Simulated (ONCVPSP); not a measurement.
# Gd: generating and testing an ONCV potential

Aim: build the potential from the settings below, then test how well it stands in for the atom: other configurations, scattering, ghost states and the plane-wave cutoff that it needs.

The numbers are computed with ONCVPSP 4.0.1 (LDA (Perdew-Zunger), scalar-relativistic, spin-unpolarised reference atom).

## (1) The design

The settings as typed:

| Quantity | Value |
| --- | --- |
| element | gadolinium (Gd, Z = 64) |
| type | optimised norm-conserving Vanderbilt (ONCV) |
| frozen core | [Kr] 4d10 |
| valence charge | 18 |
| reference configuration | 4f7 5s2 5p6 5d1 6s1 (charge +1) |
| partial waves | 5s+6s: rc 2.15 bohr, ncon 3, nbas 7, qcut 7.3 1/bohr, 2 projectors; 5p: rc 1.80 bohr, ncon 4, nbas 7, qcut 5.5 1/bohr, 2 projectors, debl 3.6 Ha; 5d: rc 2.95 bohr, ncon 3, nbas 7, qcut 5.7 1/bohr, 2 projectors, debl 2.3 Ha; 4f: rc 0.95 bohr, ncon 4, nbas 8, qcut 14.9 1/bohr, 2 projectors, debl 1 Ha |
| local potential | polynomial inside 0.60 bohr (lpopt 4, dvloc0 0 Ha) |
| core correction | not asked for |

An earlier all-electron run gives the scale for the radii.

All-electron outer shells of the reference configuration (LDA (Perdew-Zunger), scalar-relativistic, ld1.x):

```json
{"shell": "4d", "level (eV)": "-154.00", "outermost node (bohr)": "0.27", "outermost maximum (bohr)": "0.56"}
{"shell": "5s", "level (eV)": "-56.29", "outermost node (bohr)": "0.65", "outermost maximum (bohr)": "1.20"}
{"shell": "5p", "level (eV)": "-33.77", "outermost node (bohr)": "0.70", "outermost maximum (bohr)": "1.35"}
{"shell": "4f", "level (eV)": "-15.32", "outermost node (bohr)": "–", "outermost maximum (bohr)": "0.56"}
{"shell": "6s", "level (eV)": "-9.55", "outermost node (bohr)": "1.59", "outermost maximum (bohr)": "3.17"}
{"shell": "5d", "level (eV)": "-8.65", "outermost node (bohr)": "0.79", "outermost maximum (bohr)": "1.95"}
{"shell": "6p", "level (eV)": "-5.89", "outermost node (bohr)": "1.90", "outermost maximum (bohr)": "4.02"}
```

## (2) Generation

Input file Gd.dat:

```
# ATOM AND REFERENCE CONFIGURATION
# atsym  z   nc   nv     iexc    psfile
  Gd 64.00    9    5        3      upf
#
#   n    l    f
    1    0    2.00
    2    0    2.00
    2    1    6.00
    3    0    2.00
    3    1    6.00
    3    2   10.00
    4    0    2.00
    4    1    6.00
    4    2   10.00
    4    3    7.00
    5    0    2.00
    5    1    6.00
    5    2    1.00
    6    0    1.00
#
# PSEUDOPOTENTIAL AND OPTIMIZATION
# lmax
    3
#
#   l,   rc,      ep,       ncon, nbas, qcut
    0    2.15    0.00    3    7    7.30
    1    1.80    0.00    4    7    5.50
    2    2.95    0.00    3    7    5.70
    3    0.95    0.00    4    8   14.90
#
# LOCAL POTENTIAL
# lloc, lpopt,  rc(5),   dvloc0
    4    4    0.60    0.00
#
# VANDERBILT-KLEINMAN-BYLANDER PROJECTORs
# l, nproj, debl
    0    2    2.40
    1    2    3.60
    2    2    2.30
    3    2    1.00
#
# MODEL CORE CHARGE
# icmod, fcfact, rcfact
    0    0.00    0.00
#
# LOG DERIVATIVE ANALYSIS
# epsh1, epsh2, depsh
   -4.00    5.00    0.02
#
# OUTPUT GRID
# rlmax, drl
    6.00    0.01
#
# TEST CONFIGURATIONS
# ncnf
    4
# nvcnf
#   n    l    f
    5
    4    3    7.00
    5    0    2.00
    5    1    6.00
    5    2    1.00
    6    0    2.00
#
    5
    4    3    7.00
    5    0    2.00
    5    1    6.00
    5    2    1.00
    6    0    0.00
#
    5
    4    3    7.00
    5    0    2.00
    5    1    6.00
    5    2    0.00
    6    0    0.00
#
    5
    4    3    7.00
    5    0    2.00
    5    1    5.00
    5    2    1.00
    6    0    2.00
#
```

Run with:

```sh
oncvpsp.x < Gd.dat > Gd.out
```

The output, Gd.out (without the consistency checks and plot data):

```text
ONCVPSP  (Optimized Norm-Conservinng Vanderbilt PSeudopotential)
scalar-relativistic version 4.0.1

#   n    l    f        energy (Ha)
    1    0    2.00    -1.8398209E+03
    2    0    2.00    -3.0401778E+02
    2    1    6.00    -2.7068399E+02
    3    0    2.00    -6.7562913E+01
    3    1    6.00    -5.7236832E+01
    3    2   10.00    -4.3576078E+01
    4    0    2.00    -1.3777836E+01
    4    1    6.00    -1.0371848E+01
    4    2   10.00    -5.6595576E+00
    4    3    7.00    -5.6315231E-01
    5    0    2.00    -2.0687482E+00
    5    1    6.00    -1.2410231E+00
    5    2    1.00    -3.1777843E-01
    6    0    1.00    -3.5097565E-01

Reference configufation results
  iterations    31
  all-electron total energy (Ha)   -1.12633166D+04

Begin loop to  construct optimized pseudo wave functions
and semi-local pseudopoentials for all angular momenta

Calculating optimized projector #   1

 for l=   0

    Fraction of norm inside rc  0.951538
    Optimizing pswf for qcut=   7.30 a_B^-1,  ecut=  26.62 Ha
    Residual kinetic energy error=  1.59D-08 Ha

    Energy error per electron        Cutoff
         Ha          eV             Ha
         0.01000     0.27211       12.00
         0.00100     0.02721       15.71
         0.00010     0.00272       18.85
         0.00001     0.00027       21.44

Calculating optimized projector #   2

 for l=   0

    Fraction of norm inside rc  0.079836
    Optimizing pswf for qcut=   7.30 a_B^-1,  ecut=  26.62 Ha
    Residual kinetic energy error=  6.23D-09 Ha

    Energy error per electron        Cutoff
         Ha          eV             Ha
         0.01000     0.27211        9.28
         0.00100     0.02721       13.86
         0.00010     0.00272       17.43
         0.00001     0.00027       20.32

   Wellstate for l =  1  n =  7
     eigenvalue =   2.3590
     asymptotic potential =   2.8590
     half-point radius =  3.0676

Calculating optimized projector #   1

 for l=   1

    Fraction of norm inside rc  0.715800
    Optimizing pswf for qcut=   5.51 a_B^-1,  ecut=  15.17 Ha
    Residual kinetic energy error=  5.61D-04 Ha

    Energy error per electron        Cutoff
         Ha          eV             Ha
         0.01000     0.27211        6.01
         0.00100     0.02721       14.00
         0.00010     0.00272       38.32
         0.00001     0.00027       47.78

Calculating optimized projector #   2

 for l=   1

    Fraction of norm inside rc  0.088998
    Optimizing pswf for qcut=   5.51 a_B^-1,  ecut=  15.17 Ha
    Residual kinetic energy error=  1.70D-03 Ha

    Energy error per electron        Cutoff
         Ha          eV             Ha
         0.01000     0.27211       10.89
         0.00100     0.02721       16.87
         0.00010     0.00272       49.20
         0.00001     0.00027       60.13

   Wellstate for l =  2  n =  8
     eigenvalue =   1.9822
     asymptotic potential =   2.4822
     half-point radius =  5.3365

Calculating optimized projector #   1

 for l=   2

    Fraction of norm inside rc  0.701360
    Optimizing pswf for qcut=   5.70 a_B^-1,  ecut=  16.23 Ha
    Residual kinetic energy error=  1.61D-09 Ha

    Energy error per electron        Cutoff
         Ha          eV             Ha
         0.01000     0.27211        6.05
         0.00100     0.02721        8.36
         0.00010     0.00272       10.31
         0.00001     0.00027       11.97

Calculating optimized projector #   2

 for l=   2

    Fraction of norm inside rc  0.193971
    Optimizing pswf for qcut=   5.70 a_B^-1,  ecut=  16.23 Ha
    Residual kinetic energy error=  4.30D-08 Ha

    Energy error per electron        Cutoff
         Ha          eV             Ha
         0.01000     0.27211        7.80
         0.00100     0.02721       10.00
         0.00010     0.00272       11.60
         0.00001     0.00027       13.05

   Wellstate for l =  3  n =  5
     eigenvalue =   0.4368
     asymptotic potential =   0.9368
     half-point radius =  4.4065

Calculating optimized projector #   1

 for l=   3

    Fraction of norm inside rc  0.675585
    Optimizing pswf for qcut=  14.88 a_B^-1,  ecut= 110.73 Ha
    Residual kinetic energy error=  1.68D-03 Ha

    Energy error per electron        Cutoff
         Ha          eV             Ha
         0.01000     0.27211       98.63
         0.00100     0.02721      136.04
         0.00010     0.00272      294.61
         0.00001     0.00027      399.68

Calculating optimized projector #   2

 for l=   3

    Fraction of norm inside rc  0.033755
    Optimizing pswf for qcut=  14.88 a_B^-1,  ecut= 110.73 Ha
    Residual kinetic energy error=  1.48D-04 Ha

    Energy error per electron        Cutoff
         Ha          eV             Ha
         0.01000     0.27211       81.17
         0.00100     0.02721       98.85
         0.00010     0.00272      113.68
         0.00001     0.00027      209.77

Construct Vanderbilt / Kleinmman-Bylander projectors

B matrix Hermiticity error, ll=   0
   1   2    1.6452E-04

  Orthonormal projector coefficients  2.1048E+01  1.0731E+00

B matrix Hermiticity error, ll=   1
   1   2   -4.0227E-04

  Orthonormal projector coefficients  1.9197E+01  1.6706E+00

B matrix Hermiticity error, ll=   2
   1   2    9.5469E-05

  Orthonormal projector coefficients  1.1185E+01  8.4281E-01

B matrix Hermiticity error, ll=   3
   1   2    1.5233E-04

  Orthonormal projector coefficients -1.9618E+01 -7.8014E+00

Pseudoatom total energy -109.165397

Diagnostic tests using Vanderbilt-Kleinman-Bylander pseudopotentials
  1 or more projectors used as specified by nproj input data

   l    rcore       rmatch      e in        delta e   norm test  slope test

   0   2.1525917   2.2179490  -2.0687482  -0.0000001   1.0001332   1.0001263
   0   2.1525917   2.2179490  -0.3509756   0.0000026   1.0000323   1.0000221

   1   1.8097568   1.8647049  -1.2410231  -0.0000050   1.0001057   1.0001207
   1   1.8097568   1.8647049   2.3589769   0.0000717   1.0003105   1.0003105

   2   2.9556611   3.0454014  -0.3177784  -0.0000009   1.0000186   1.0000183
   2   2.9556611   3.0454014   1.9822216   0.0000062   1.0001470   1.0001470

   3   0.9541931   0.9831645  -0.5631523   0.0000565   1.0003259   1.0002421
   3   0.9541931   0.9831645   0.4368477  -0.0000120   1.0005729   1.0005729

 Testing for bound ghosts
   n   l    E NL Schr. Eq   E Basis Diag.   E Cutoff

       0                      -23.528553     41.12  WARNING - GHOST(-)
   1   0       -2.068748       -2.068658     41.12
   2   0       -0.350973       -0.332028     41.12

       1                       -6.345000     67.95  WARNING - GHOST(-)
   2   1       -1.241028       -1.240925     67.95

   3   2       -0.317779       -0.317535     29.56

   4   3       -0.563096       -0.550744    426.62

 Testing for highly-localized positive-energy ghosts
       l    <radius>/rc     E Basis Diag.   E Cutoff

       2        0.180657        3.010464     29.56  WARNING - GHOST(+)

Test configuration 0

   n   l     f        eae           eps        diff
   1   0  2.0000-1839.82091370
   2   0  2.0000 -304.01778399
   2   1  6.0000 -270.68399403
   3   0  2.0000  -67.56291259
   3   1  6.0000  -57.23683234
   3   2 10.0000  -43.57607827
   4   0  2.0000  -13.77783555
   4   1  6.0000  -10.37184814
   4   2 10.0000   -5.65955763
   4   3  7.0000   -0.56315231   -0.56309577    5.65D-05
   5   0  2.0000   -2.06874822   -2.06874832   -1.00D-07
   5   1  6.0000   -1.24102306   -1.24102804   -4.97D-06
   5   2  1.0000   -0.31777843   -0.31777937   -9.48D-07
   6   0  1.0000   -0.35097565   -0.35097300    2.65D-06

    Total energies and differences
      AE_ref= -1.12633166D+04  AE_tst= -1.12633166D+04  dif=  0.00D+00
      PS_ref= -1.09165397D+02  PS_tst= -1.09165397D+02  dif=  1.56D-13
      PSP excitation error= -1.56D-13

Test configuration 1

   n   l     f        eae           eps        diff
   1   0  2.0000-1839.58328438
   2   0  2.0000 -303.78128307
   2   1  6.0000 -270.44741965
   3   0  2.0000  -67.32678914
   3   1  6.0000  -57.00070061
   3   2 10.0000  -43.33995402
   4   0  2.0000  -13.54159554
   4   1  6.0000  -10.13557653
   4   2 10.0000   -5.42327534
   4   3  7.0000   -0.32705759   -0.32648589    5.72D-04
   5   0  2.0000   -1.83249526   -1.83243694    5.83D-05
   5   1  6.0000   -1.00545130   -1.00544842    2.89D-06
   5   2  1.0000   -0.09896204   -0.09898679   -2.47D-05
   6   0  2.0000   -0.15709740   -0.15709234    5.06D-06

    Total energies and differences
      AE_ref= -1.12633166D+04  AE_tst= -1.12635685D+04  dif= -2.52D-01
      PS_ref= -1.09165397D+02  PS_tst= -1.09417410D+02  dif= -2.52D-01
      PSP excitation error=  6.42D-05

Test configuration 2

   n   l     f        eae           eps        diff
   1   0  2.0000-1840.09804720
   2   0  2.0000 -304.29318314
   2   1  6.0000 -270.95951566
   3   0  2.0000  -67.83741241
   3   1  6.0000  -57.51134918
   3   2 10.0000  -43.85063055
   4   0  2.0000  -14.05251969
   4   1  6.0000  -10.64660232
   4   2 10.0000   -5.93436226
   4   3  7.0000   -0.83749185   -0.83811767   -6.26D-04
   5   0  2.0000   -2.34314447   -2.34321782   -7.34D-05
   5   1  6.0000   -1.51346046   -1.51348128   -2.08D-05
   5   2  1.0000   -0.56622191   -0.56618251    3.94D-05

    Total energies and differences
      AE_ref= -1.12633166D+04  AE_tst= -1.12628617D+04  dif=  4.55D-01
      PS_ref= -1.09165397D+02  PS_tst= -1.08710444D+02  dif=  4.55D-01
      PSP excitation error= -1.17D-04

Test configuration 3

   n   l     f        eae           eps        diff
   1   0  2.0000-1840.51497363
   2   0  2.0000 -304.71210712
   2   1  6.0000 -271.37850033
   3   0  2.0000  -68.25164637
   3   1  6.0000  -57.92564635
   3   2 10.0000  -44.26571830
   4   0  2.0000  -14.46682224
   4   1  6.0000  -11.06123956
   4   2 10.0000   -6.34957803
   4   3  7.0000   -1.25062133   -1.24782716    2.79D-03
   5   0  2.0000   -2.75386412   -2.75333323    5.31D-04
   5   1  6.0000   -1.91341996   -1.91332301    9.69D-05

    Total energies and differences
      AE_ref= -1.12633166D+04  AE_tst= -1.12621250D+04  dif=  1.19D+00
      PS_ref= -1.09165397D+02  PS_tst= -1.07973593D+02  dif=  1.19D+00
      PSP excitation error= -2.71D-04

Test configuration 4

   n   l     f        eae           eps        diff
   1   0  2.0000-1840.02884655
   2   0  2.0000 -304.21510794
   2   1  6.0000 -270.88276501
   3   0  2.0000  -67.75125722
   3   1  6.0000  -57.42542547
   3   2 10.0000  -43.76521696
   4   0  2.0000  -13.96724396
   4   1  6.0000  -10.56187359
   4   2 10.0000   -5.84999968
   4   3  7.0000   -0.74692928   -0.74593066    9.99D-04
   5   0  2.0000   -2.23777667   -2.23815577   -3.79D-04
   5   1  5.0000   -1.39296954   -1.39334156   -3.72D-04
   5   2  1.0000   -0.41352980   -0.41348671    4.31D-05
   6   0  2.0000   -0.39992180   -0.39992595   -4.15D-06

    Total energies and differences
      AE_ref= -1.12633166D+04  AE_tst= -1.12623761D+04  dif=  9.40D-01
      PS_ref= -1.09165397D+02  PS_tst= -1.08223809D+02  dif=  9.42D-01
      PSP excitation error= -1.13D-03
```

Wall time 6.2 s (1 thread, shared host).

All-electron and pseudo partial waves u(r) = r·R(r), from the program's wave files:

| r (bohr) | 5p AE | 5p PS | 5d AE | 5d PS |
| --- | --- | --- | --- | --- |
| 0.148 | 0.2786 | 0.0202 | 0.1818 | 0.0019 |
| 0.295 | -0.0765 | 0.0813 | -0.0813 | 0.0145 |
| 0.443 | -0.4737 | 0.1835 | -0.2751 | 0.0455 |
| 0.590 | -0.2992 | 0.3169 | -0.2313 | 0.0981 |
| 0.738 | 0.1057 | 0.4677 | -0.0668 | 0.1717 |
| 0.885 | 0.4795 | 0.6172 | 0.1206 | 0.2594 |
| 1.033 | 0.7395 | 0.7508 | 0.2894 | 0.3540 |
| 1.180 | 0.8793 | 0.8508 | 0.4229 | 0.4447 |
| 1.328 | 0.9266 | 0.9035 | 0.5220 | 0.5247 |
| 1.475 | 0.9099 | 0.9013 | 0.5898 | 0.5875 |
| 1.623 | 0.8536 | 0.8525 | 0.6327 | 0.6316 |
| 1.770 | 0.7768 | 0.7767 | 0.6555 | 0.6569 |
| 1.918 | 0.6908 | 0.6907 | 0.6633 | 0.6661 |
| 2.065 | 0.6047 | 0.6046 | 0.6597 | 0.6627 |
| 2.213 | 0.5222 | 0.5221 | 0.6477 | 0.6499 |
| 2.360 | 0.4469 | 0.4469 | 0.6297 | 0.6310 |
| 2.508 | 0.3791 | 0.3791 | 0.6073 | 0.6079 |
| 2.655 | 0.3199 | 0.3199 | 0.5823 | 0.5824 |
| 2.802 | 0.2686 | 0.2685 | 0.5554 | 0.5554 |
| 2.950 | 0.2242 | 0.2242 | 0.5274 | 0.5274 |
| 3.098 | 0.1865 | 0.1865 | 0.4989 | 0.4989 |
| 3.245 | 0.1548 | 0.1548 | 0.4706 | 0.4706 |
| 3.393 | 0.1280 | 0.1280 | 0.4425 | 0.4425 |
| 3.540 | 0.1057 | 0.1057 | 0.4152 | 0.4152 |
| 3.688 | 0.0870 | 0.0870 | 0.3886 | 0.3886 |
| 3.835 | 0.0715 | 0.0715 | 0.3630 | 0.3630 |

## (3) The configuration tests of the same run

The tests as a table, with energies relative to 4f7 5s2 5p6 5d1 6s1.

| valence configuration | charge | ΔE all-electron (eV) | error AE − PS (meV) |
| --- | --- | --- | --- |
| 4f7 5s2 5p6 5d1 6s2 | 0 | -6.856 | +1.7 |
| 4f7 5s2 5p6 5d1 6s0 | +2 | 12.377 | -3.2 |
| 4f7 5s2 5p6 5d0 6s0 | +3 | 32.423 | -7.4 |
| 4f7 5s2 5p5 5d1 6s2 | +1 | 25.591 | -31 |

## (4) Does it scatter like the atom?

Taken from the files of the generation run. The phase is arctan(r·R′/R) of the radial function R, unwrapped, with energies in Ha. A pole is an energy at which the radial function vanishes at the test radius. The pseudo phase is shifted by a multiple of π to meet the all-electron one at the reference energy. Levels narrower than the energy grid can be missing from the poles. The last column is the largest difference on the grid between −0.5 and +0.5 Ha.

```tsv
channel	radius (bohr)	reference (Ha)	poles AE	poles PS	window around the reference with phases within 0.05 rad (Ha)	largest difference near zero (rad)
s	2.18	-0.35	-1.82, 3.71	-1.82, 3.55	below 4.5	0.001
p	1.83	-1.24	-0.01	-0.01	the whole range	0.000
d	2.99	-0.32	-0.00, 2.58	-0.00, 2.58	below 4.1	0.000
f	0.97	-0.56	1.77	1.76	the whole range	0.000
```

Phases (rad) along the scan:

| E (Ha) | s AE | s PS | d AE | d PS |
| --- | --- | --- | --- | --- |
| -3.98 | 1.309 | 1.309 | 1.430 | 1.430 |
| -3.50 | 1.259 | 1.258 | 1.418 | 1.418 |
| -3.02 | 1.154 | 1.154 | 1.402 | 1.402 |
| -2.54 | 0.690 | 0.690 | 1.381 | 1.381 |
| -2.06 | -1.353 | -1.353 | 1.350 | 1.350 |
| -1.58 | -1.673 | -1.673 | 1.298 | 1.298 |
| -1.10 | -1.808 | -1.808 | 1.182 | 1.182 |
| -0.62 | -1.953 | -1.953 | 0.551 | 0.551 |
| -0.14 | -2.223 | -2.223 | -1.447 | -1.447 |
| 0.34 | -2.962 | -2.963 | -1.785 | -1.784 |
| 0.82 | -3.954 | -3.956 | -2.563 | -2.562 |
| 1.30 | -4.339 | -4.341 | -4.307 | -4.307 |
| 1.78 | -4.496 | -4.498 | -4.571 | -4.571 |
| 2.26 | -4.581 | -4.584 | -4.668 | -4.668 |
| 2.74 | -4.636 | -4.641 | -4.732 | -4.733 |
| 3.22 | -4.677 | -4.685 | -4.799 | -4.797 |
| 3.70 | -4.712 | -4.724 | -4.917 | -4.910 |
| 4.18 | -4.743 | -4.769 | -5.503 | -5.428 |
| 4.66 | -4.776 | -4.839 | -7.463 | -7.427 |

## (5) Convergence and ghost test

From the same output: the cutoffs (Ha) at which the residual kinetic energy of the hardest occupied pseudo-wave falls to 1 and 0.1 mHa per electron are 136 Ha and 295 Ha.

The program's own ghost test: GHOST(-) flagged for s at -640.2 eV, p at -172.7 eV; GHOST(+) flagged for d at 81.9 eV.

Cutoff (Ha) at which the first wave of each channel reaches a given error (Ha per electron):

| error | s | p | d | f |
| --- | --- | --- | --- | --- |
| 1.0e-02 | 12.0 | 6.0 | 6.0 | 98.6 |
| 3.2e-03 | 14.0 | 11.5 | 7.2 | 106.5 |
| 1.0e-03 | 15.7 | 14.0 | 8.4 | 136.0 |
| 3.2e-04 | 17.4 | 21.4 | 9.3 | 261.3 |
| 1.0e-04 | 18.9 | 38.3 | 10.3 | 294.6 |
| 3.2e-05 | 20.2 | 43.6 | 11.1 | 321.8 |
| 1.0e-05 | 21.4 | 47.8 | 12.0 | 399.7 |

## (6) Summary of results

| quantity | value |
| --- | --- |
| cutoffs for 1 and 0.1 mHa per electron, occupied waves | 136 Ha and 295 Ha |
| bound ghosts | s at -640.24 eV, p at -172.66 eV |
| GHOST(+) flags | d at 82 eV |
| largest test error (AE − PS) | -31 meV, for 4f7 5s2 5p5 5d1 6s2 |
| largest phase difference near zero energy, channels read | 0.001 rad |

It has a bound ghost (s, p), a state that the atom doesn't have, and that rules the file out. The worst unpolarised test, 4f7 5s2 5p5 5d1 6s2, is off by 31 meV on 25.6 eV; by total energies transferability rates as fair. It counts as very hard, with 136 Ha needed at the looser tolerance. At the looser tolerance the 4f wave is the slowest; 5s needs 16 Ha. Near zero energy the phases of the channels with partial waves agree within 0.001 rad. The program also flags highly localised states, GHOST(+) (d). These are tests on the free atom; a crystal test is still owed.
